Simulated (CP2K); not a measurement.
# SiH3IO (SMILES O[SiH2]I) at IPEA1-xTB, part 2 of 2

CP2K 2026.2. The steps go on from the part before.

### 3 The distorted shape, same level

The input, gas.inp:

```
&global
  project_name gas
  run_type ENERGY
  print_level MEDIUM
&end global

&force_eval
  method QS
  &dft
    &qs
      method XTB
      eps_default 1.0E-10
      &xtb
        gfn_type TBLITE
        &tblite
          method IPEA1
        &end tblite
        check_atomic_charges F
      &end xtb
    &end qs
    &poisson
      periodic NONE
      poisson_solver ANALYTIC
    &end poisson
    &scf
      scf_guess ATOMIC
      eps_scf 1.0E-07
      max_scf 150
      added_mos 8
      &diagonalization
        algorithm STANDARD
      &end diagonalization
      &mixing
        method DIRECT_P_MIXING
        alpha 0.4
      &end mixing
    &end scf
    &print
      &moments
        periodic F
        reference COM
        max_moment 1
      &end moments
      &mo ON
        energies T
        occupation_numbers T
        ndigits 6
        &each
          qs_scf 0
        &end each
        add_last NUMERIC
      &end mo
      &hirshfeld OFF
      &end hirshfeld
    &end print
  &end dft
  &subsys
    &cell
      abc 19.4 18.7 18.7
      periodic NONE
    &end cell
    &coord
      O     -1.306516    -0.286679     0.109365
      Si     0.230475     0.265424     0.270873
      I      1.799063    -1.075260    -1.043813
      H     -1.648547    -0.528125    -0.722282
      H      0.366077     1.610478    -0.238771
      H      0.534884     0.082060     1.676047
    &end coord
    &topology
      &center_coordinates
      &end center_coordinates
    &end topology
  &end subsys
&end force_eval
```

On the command line:

```sh
$ OMP_NUM_THREADS=1 cp2k.psmp -i gas.inp -o gas.out
```

Output:

```text
CP2K| version string:                                       CP2K version 2026.2
 CP2K| Input file name                                                   gas.inp

 GLOBAL| Basis set file name                                           BASIS_SET
 GLOBAL| Potential file name                                           POTENTIAL
 GLOBAL| Coordinate file name                                      __STD_INPUT__
 GLOBAL| Method name                                                        CP2K
 GLOBAL| Project name                                                        gas
 GLOBAL| Run type                                                         ENERGY
 GLOBAL| FFT library                                                       FFTW3
 GLOBAL| Diagonalization library                                       ScaLAPACK
 GLOBAL| Global print level                                               MEDIUM
 GLOBAL| Total number of message passing processes                             1
 GLOBAL| Number of threads for this process                                    1
 GLOBAL| CPU model name                                                  UNKNOWN

 CELL| Volume [angstrom^3]:                                          6783.986000
 CELL| Vector a [angstrom]:      19.400     0.000     0.000   |a| =    19.400000
 CELL| Vector b [angstrom]:       0.000    18.700     0.000   |b| =    18.700000
 CELL| Vector c [angstrom]:       0.000     0.000    18.700   |c| =    18.700000
 CELL| Angle (b,c), alpha [degree]:                                    90.000000
 CELL| Angle (a,c), beta  [degree]:                                    90.000000
 CELL| Angle (a,b), gamma [degree]:                                    90.000000
 CELL| Numerically orthorhombic:                                             YES
 CELL| Periodicity                                                          NONE

 GENERATE|  Preliminary Number of Bonds generated:                             0
 GENERATE|  Achieved consistency in connectivity generation.

                  #####   #####        #     #   #     #       #
                 #     # #     #      #    ##### #     #   # #####  ####
                 #     # #           #       #   ###   #       #   #    #
                 #     #  #####     #        #   #  #  #   #   #   ######
                 #   # #       #   #         #   #   # #   #   #   #
                 #    #  #     #  #          #   #  #  # # #   #    #   #
                  #### #  #####  #           #   ###   ##  #   #     ###

                                   IPEA1-xTB
                                 Version 0.0

 xTB| Parameter file                                             xTB1_parameters
 xTB| Basis expansion STO-NG                                                   6
 xTB| Basis expansion STO-NG for Hydrogen                                      4
 xTB| Repulsive pair potential accuracy                               0.1000E-09
 xTB| Repulsive enhancement factor                                      0.000000
 xTB| Halogen interaction potential                                            T
 xTB| Halogen interaction potential cutoff radius                         20.000
 xTB| Nonbonded interactions                                                   F
 xTB| vdW potential type:                                              DFTD3(BJ)
 xTB| D3 Dispersion: Parameter                                         dftd3.dat
 xTB| Huckel constants ks kp kd                        1.850     2.250     2.000
 xTB| Huckel constants ksp k2sh                                  2.080     2.850
 xTB| Mataga-Nishimoto exponent                                            2.000
 xTB| Repulsion potential exponent                                         1.500
 xTB| Coordination number scaling kcn(s) kcn(p) kc     0.006    -0.003    -0.005
 xTB| Electronegativity scaling                                           -0.007
 xTB| Halogen potential scaling kxr kx2                          1.300     0.440
 xTB| SCC mixer:                                                       AUTO
 xTB| tblite accuracy:                                                 1.000E+00
 xTB| tblite SCC mixer damping:                                            0.400
 xTB| tblite SCC mixer iterations:                                           250
 xTB| tblite SCC mixer memory:                                               250
 xTB| tblite SCC mixer solver:                                         GVD
 xTB| tblite SCC mixer omega0:                                         1.000E-02
 xTB| tblite SCC mixer min weight:                                     1.000E+00
 xTB| tblite SCC mixer max weight:                                     1.000E+05
 xTB| tblite SCC mixer weight factor:                                  1.000E-02

 ATOMIC KIND INFORMATION

  1. Atomic kind: O                                     Number of atoms:       1

     Orbital Basis Set                                                 O _STO-9G

       Number of orbital shell sets:                                           3
       Number of orbital shells:                                               3
       Number of primitive Cartesian functions:                               21
       Number of Cartesian basis functions:                                    5
       Number of spherical basis functions:                                    5
       Norm type:                                                              3

     AE Potential information for                                         Oxygen
       Gaussian exponent of the core charge distribution:               3.753049
       Electronic configuration (s p d ...):                       2   4   0   0

[... 103 lines left out ...]
 POISSON| Solver                                                        ANALYTIC
 POISSON| Periodicity                                                       NONE

 Extrapolation method: initial_guess

 Number of electrons:                                                         20
 Number of occupied orbitals:                                                 10
 Number of molecular orbitals:                                                29

 Number of orbital functions:                                                 29
 Number of independent orbital functions:                                     29

 SCF WAVEFUNCTION OPTIMIZATION

  Step     Update method      Time    Convergence         Total energy    Change
  ------------------------------------------------------------------------------
     1 TBLite/Diag 0.40E+00    0.0     0.76841532       -11.6485413327 -1.16E+01
     2 TBLite/Diag 0.40E+00    0.0     0.91824055       -11.4539826393  1.95E-01
     3 TBLite/Diag 0.40E+00    0.0     0.33109014       -12.3919600475 -9.38E-01
     4 TBLite/Diag 0.40E+00    0.0     0.04703333       -12.4237245541 -3.18E-02
     5 TBLite/Diag 0.40E+00    0.0     0.02149235       -12.4341706531 -1.04E-02
     6 TBLite/Diag 0.40E+00    0.0     0.03522822       -12.4405513224 -6.38E-03
     7 TBLite/Diag 0.40E+00    0.0     0.00664278       -12.4404704259  8.09E-05
     8 TBLite/Diag 0.40E+00    0.0     0.00585902       -12.4405624917 -9.21E-05
     9 TBLite/Diag 0.40E+00    0.0     0.00103057       -12.4405715983 -9.11E-06
    10 TBLite/Diag 0.40E+00    0.0     0.00037118       -12.4405728085 -1.21E-06
    11 TBLite/Diag 0.40E+00    0.0     0.00013483       -12.4405728635 -5.50E-08
    12 TBLite/Diag 0.40E+00    0.0     0.00003349       -12.4405728701 -6.59E-09
    13 TBLite/Diag 0.40E+00    0.0     0.00000280       -12.4405728702 -4.54E-11
    14 TBLite/Diag 0.40E+00    0.0     0.00000054       -12.4405728702 -1.03E-12
    15 TBLite/Diag 0.40E+00    0.0     0.00000003       -12.4405728702 -1.78E-14

  *** SCF run converged in    15 steps ***

  Core Hamiltonian energy:                                    -12.54285102090499
  Repulsive potential energy:                                   0.08705667249034
  Electrostatic energy:                                         0.01704867420457
  Self-consistent dispersion energy:                            0.00000000000000
  Non-self consistent dispersion energy:                       -0.00182719591162
  Correction for halogen bonding:                              -0.00000000003380
  Electronic entropic energy:                                  -0.00000000000000
  Fermi energy:                                                -0.25590752867465

  Total energy:                                               -12.44057287015550
  Total energy (extrapolated to T->0):                        -12.44057287015550

 MULLIKEN POPULATION ANALYSIS

  # Atom   Element   Kind        Atomic population                    Net charge
       1     O          1                 6.317236                     -0.317236
       2     Si         2                 3.814024                      0.185976
       3     I          3                 7.017031                     -0.017031
       4     H          4                 0.753354                      0.246646
       5     H          4                 1.052329                     -0.052329
       6     H          4                 1.046025                     -0.046025
 # Total charge                          20.000000                     -0.000000

 TB_DIPOLE| Dipole type                                             non-periodic
 TB_DIPOLE| Ref. Point [Bohr]      20.50259564      15.72526156      15.74248771
 TB_DIPOLE| Moment [a.u.]          -0.04475615      -0.11280075      -0.39558585
 TB_DIPOLE| Moment [Debye]         -0.11375877      -0.28671089      -1.00547885
 TB_DIPOLE| Derivative [a.u.]       0.00000000       0.00000000       0.00000000

 MO| EIGENVALUES AND OCCUPATION NUMBERS
 MO|
 MO|  Index      Eigenvalue [a.u.]        Eigenvalue [eV]             Occupation
 MO|      1              -0.969546             -26.382701               2.000000
 MO|      2              -0.880032             -23.946892               2.000000
 MO|      3              -0.668407             -18.188271               2.000000
[... 25 lines of this table left out ...]
 MO|     29               3.346613              91.065982               0.000000
 MO| Sum:                                                              20.000000
 MO| E(Fermi):           -0.255908 a.u.         -6.963598 eV
 MO| Band gap:            0.199646 a.u.          5.432648 eV

 ENERGY| Total FORCE_EVAL ( QS ) energy [hartree]            -12.440572870155503

 MEMORY| Estimated peak process memory [MiB]                                 143

 -------------------------------------------------------------------------------
 ----                             MULTIGRID INFO                            ----
 -------------------------------------------------------------------------------
 total grid count     :          4160              cutoff [a.u.]            1.00

 -------------------------------------------------------------------------------
 -                                                                             -
 -                                T I M I N G                                  -
 -                                                                             -
 -------------------------------------------------------------------------------
 SUBROUTINE                       CALLS  ASD         SELF TIME        TOTAL TIME
                                MAXIMUM       AVERAGE  MAXIMUM  AVERAGE  MAXIMUM
 CP2K                                 1  1.0    0.004    0.004    0.046    0.046
 qs_energies                          1  2.0    0.000    0.000    0.032    0.032
 scf_env_do_scf                       1  3.0    0.000    0.000    0.028    0.028
 scf_env_do_scf_inner_loop           15  4.0    0.002    0.002    0.028    0.028
 qs_scf_new_mos                      15  5.0    0.000    0.000    0.023    0.023
 calculate_dm_sparse                 16  6.0    0.000    0.000    0.014    0.014
 cp_dbcsr_plus_fm_fm_t               16  7.0    0.000    0.000    0.013    0.013
 dbcsr_multiply_generic              16  8.0    0.001    0.001    0.010    0.010
 qs_init_subsys                       1  2.0    0.002    0.002    0.008    0.008
 make_m2s                            32  9.0    0.000    0.000    0.005    0.005
 copy_dbcsr_to_fm                    31  6.4    0.000    0.000    0.005    0.005
 eigensolver                         16  6.0    0.001    0.001    0.004    0.004
 dbcsr_complete_redistribute         63  8.2    0.002    0.002    0.004    0.004
 qs_diis_b_step                      14  6.0    0.000    0.000    0.004    0.004
 qs_env_setup                         1  3.0    0.000    0.000    0.003    0.003
 -------------------------------------------------------------------------------

 -------------------------------------------------------------------------------
```

Run time: 0.45 s. Hardware: 1 thread of Arm Neoverse N1, shared host; peak memory 0.14 GiB.

### 4 Outcome

What follows sums up all 2 parts.

Level: IPEA1-xTB.

| quantity | value |
| --- | --- |
| first shape: total energy | -12.44288 Eh |
| first shape: dipole moment (from atomic charges alone) | 1.01 D |
| first shape: HOMO energy | -11.37 eV |
| first shape: LUMO energy | -6.04 eV |
| first shape: HOMO–LUMO gap | 5.32 eV |
| distorted shape: total energy | -12.44057 Eh |
| distorted shape: dipole moment (from atomic charges alone) | 1.05 D |
| distorted shape: HOMO energy | -11.50 eV |
| distorted shape: LUMO energy | -6.07 eV |
| distorted shape: HOMO–LUMO gap | 5.43 eV |
| energy change with the atoms displaced | 0.063 eV |

**Reading.** With the atoms displaced the energy rises by 0.06 eV (1.4 kcal/mol). The first shape isn't relaxed at this level, so the change isn't measured from a minimum. The dipole (first shape) comes from point charges on the atoms alone, without atomic dipoles, so it is partial. The dipole (distorted shape) comes from point charges on the atoms alone, without atomic dipoles, so it is partial.
